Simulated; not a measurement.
**CH3BFNO (SMILES NC1(F)BO1) at wB97M-V/6-31G(d) (spherical functions)**

What is the energy change on altering one bond length of CH3BFNO at wB97M-V/6-31G* (spherical functions)? 

The results are computed with an electronic-structure code.

151 further runs of the same task are left out: 151 set aside as unsound or not needed.

## (1) Starting point

CH3BFNO: 8 atoms, total charge 0, spin state singlet. As SMILES, `NC1(F)BO1`. Geometry: relaxed at PBE0-D4/def2-TZVP. This is one conformer, not always the lowest.

Bond lengths: N1–C2 1.387 Å, C2–F3 1.372 Å, C2–B4 1.510 Å, C2–O5 1.462 Å, B4–O5 1.335 Å, N1–H6 1.009 Å, N1–H7 1.013 Å, B4–H8 1.182 Å. Some angles: N1–C2–F3 113.8°, N1–C2–B4 127.1°, N1–C2–O5 115.3°, F3–C2–B4 118.6°, F3–C2–O5 108.3°, B4–C2–O5 53.3°, C2–B4–O5 61.5°, C2–O5–B4 65.2°, C2–N1–H6 112.2°, C2–N1–H7 112.6°.

## (2) The energy at wB97M-V/6-31G(d) (spherical functions)

Contents of run.yaml:

```yaml
basis:
  gaussian:
    orbitals: 6-31G_st_-spherical.json
crystal:
  periodic: [false, false, false]
  atoms:
    - {symbol: "N", position_ang: [-0.431000, 1.148400, 0.184600]}
    - {symbol: C, position_ang: [0.054100, -0.061200, -0.289600]}
    - {symbol: F, position_ang: [0.122100, -0.132700, -1.658300]}
    - {symbol: B, position_ang: [0.337600, -1.307200, 0.515100]}
    - {symbol: O, position_ang: [1.346900, -0.473000, 0.255300]}
    - {symbol: H, position_ang: [-1.439500, 1.170100, 0.211400]}
    - {symbol: H, position_ang: [-0.075300, 1.941600, -0.336200]}
    - {symbol: H, position_ang: [0.177200, -2.343100, 1.061900]}
total_charge: 0
hamiltonian:
  xc: {name: wB97M-V}
accuracy: high
output:
  orbitals: {seedname: orbitals}
```

The basis set 6-31G* is read from a file made from the Basis Set Exchange's data (not shown).

On the command line:

```
$ dft run run.yaml --threads 1 --pin off --max-ram 3480MiB --events-out events.jsonl --progress --plain --runs-dir runs
```

Log:

```text
Warning: RAYON_NUM_THREADS=1 ignored (pool sized by the plan → 1); use --threads N
Functional definition: wB97M-V
  name "wB97M-V"
  parameter omega = 0.3/bohr
  parameter cx = 0.15
  parameter cx01 = 1.007
  parameter cx10 = 0.259
  parameter css00 = 0.443
  parameter css04 = -1.437
  parameter css10 = -4.535
  parameter css20 = -3.390
  parameter css43 = 4.278
  parameter cos00 = 1.000
  parameter cos10 = 1.358
  parameter cos20 = 2.924
  parameter cos21 = -8.812
  parameter cos60 = -1.390
  parameter cos61 = 9.142
  parameter b = 6.0
  parameter c = 0.01
  gx(w, u) = 1 - cx + cx01*u + cx10*w
  gss(w, u) = css00 + css04*u^4 + css10*w + css20*w^2 + css43*w^4*u^3
  gos(w, u) = cos00 + cos10*w + (cos20 + cos21*u)*w^2 + (cos60 + cos61*u)*w^6
  exchange = spin_sum(e_x_unif_sr(omega)*gx(b97_w, b97_u_x)) + cx*exact_x_sr(omega) + exact_x_lr(omega)
  correlation = spin_sum(e_c_pw_mod_same_spin*gss(b97_w, b97_u_same))
      + integral(e_c_pw_mod_opposite_spin*gos(b97_w_opposite, b97_u_opposite)) + vv10(b, c)
1806 factors; integrals over basis functions are off by at most 3.0e-9 eV
305 factors; integrals over basis functions are off by at most 2.4e-9 eV
mean field evaluation 1: about -8008.1248 eV, gradient 4.9e1 eV
mean field evaluation 2: about -8007.8088 eV, gradient 5.4e1 eV
mean field evaluation 4: about -8012.6750 eV, gradient 2.4e0 eV
mean field evaluation 8: about -8012.8489 eV, gradient 1.1e-1 eV
mean field evaluation 16: about -8012.8490 eV, gradient 2.0e-4 eV
mean field -8012.84899372 eV, -294.4667692151 hartree, gradient 5.8e-8 eV, S^2 0.000000; 0 other end points of the search recorded, 0 dependent functions left out
reference -8012.84899647 eV, -294.4667693162 hartree; 19, 19 occupied and 57, 57 virtual orbitals, 1806 factors
Total energy: -8012.84899647 eV, -294.4667693162 hartree
```

Wall time 62 s (1 thread of Arm Neoverse V2, shared host); peak memory 0.47 GiB.

## (3) The distorted shape, same level

Contents of job.yaml:

```yaml
crystal:
  periodic: [false, false, false]
  atoms:
    - {symbol: N, position_ang: [-0.503778, 1.329872, 0.255742]}
    - {symbol: C, position_ang: [0.054100, -0.061200, -0.289600]}
    - {symbol: F, position_ang: [0.122100, -0.132700, -1.658300]}
    - {symbol: B, position_ang: [0.337600, -1.307200, 0.515100]}
    - {symbol: O, position_ang: [1.346900, -0.473000, 0.255300]}
    - {symbol: H, position_ang: [-1.512278, 1.351572, 0.282542]}
    - {symbol: H, position_ang: [-0.148078, 2.123072, -0.265058]}
    - {symbol: H, position_ang: [0.177200, -2.343100, 1.061900]}
basis:
  gaussian:
    orbitals: 6-31G_st_-spherical.json
hamiltonian:
  xc: {name: wB97M-V}
accuracy: high
output:
  orbitals: {seedname: orbitals}
```

The basis set 6-31G* is read from a file made from the Basis Set Exchange's data (not shown).

On the command line:

```
$ dft run job.yaml --threads 1 --pin off --max-ram 3480MiB --events-out events.jsonl --progress --plain --runs-dir runs
```

Log (excerpt; [...] marks lines left out):

```text
Warning: RAYON_NUM_THREADS=1 ignored (pool sized by the plan → 1); use --threads N
Functional definition: wB97M-V
  name "wB97M-V"
[...]
  gx(w, u) = 1 - cx + cx01*u + cx10*w
  gss(w, u) = css00 + css04*u^4 + css10*w + css20*w^2 + css43*w^4*u^3
  gos(w, u) = cos00 + cos10*w + (cos20 + cos21*u)*w^2 + (cos60 + cos61*u)*w^6
[...]
      + integral(e_c_pw_mod_opposite_spin*gos(b97_w_opposite, b97_u_opposite)) + vv10(b, c)
1793 factors; integrals over basis functions are off by at most 3.2e-9 eV
310 factors; integrals over basis functions are off by at most 2.4e-9 eV
[...]
mean field -8012.29146885 eV, -294.4462805541 hartree, gradient 7.0e-8 eV, S^2 0.000000; 0 other end points of the search recorded, 0 dependent functions left out
reference -8012.29147165 eV, -294.4462806568 hartree; 19, 19 occupied and 57, 57 virtual orbitals, 1793 factors
Total energy: -8012.29147165 eV, -294.4462806568 hartree
```

Wall time 60 s (1 thread of Arm Neoverse V2, shared host); peak memory 0.47 GiB.

## (4) Summary of results

Level: wB97M-V/6-31G* (spherical functions).

| quantity | value |
| --- | --- |
| first shape: total energy | -294.46677 Eh |
| first shape: HOMO energy | -10.09 eV |
| first shape: LUMO energy | 2.02 eV |
| first shape: HOMO–LUMO gap | 12.11 eV |
| distorted shape: total energy | -294.44628 Eh |
| distorted shape: HOMO energy | -9.91 eV |
| distorted shape: LUMO energy | 1.83 eV |
| distorted shape: HOMO–LUMO gap | 11.73 eV |
| energy change with the N1–C2 bond stretched from 1.387 to 1.595 Å | 0.558 eV |

**Reading.** With the N1–C2 bond stretched from 1.387 to 1.595 Å the energy rises by 0.56 eV (53.8 kJ/mol). The first shape isn't relaxed at this level, so the change isn't measured from a minimum.
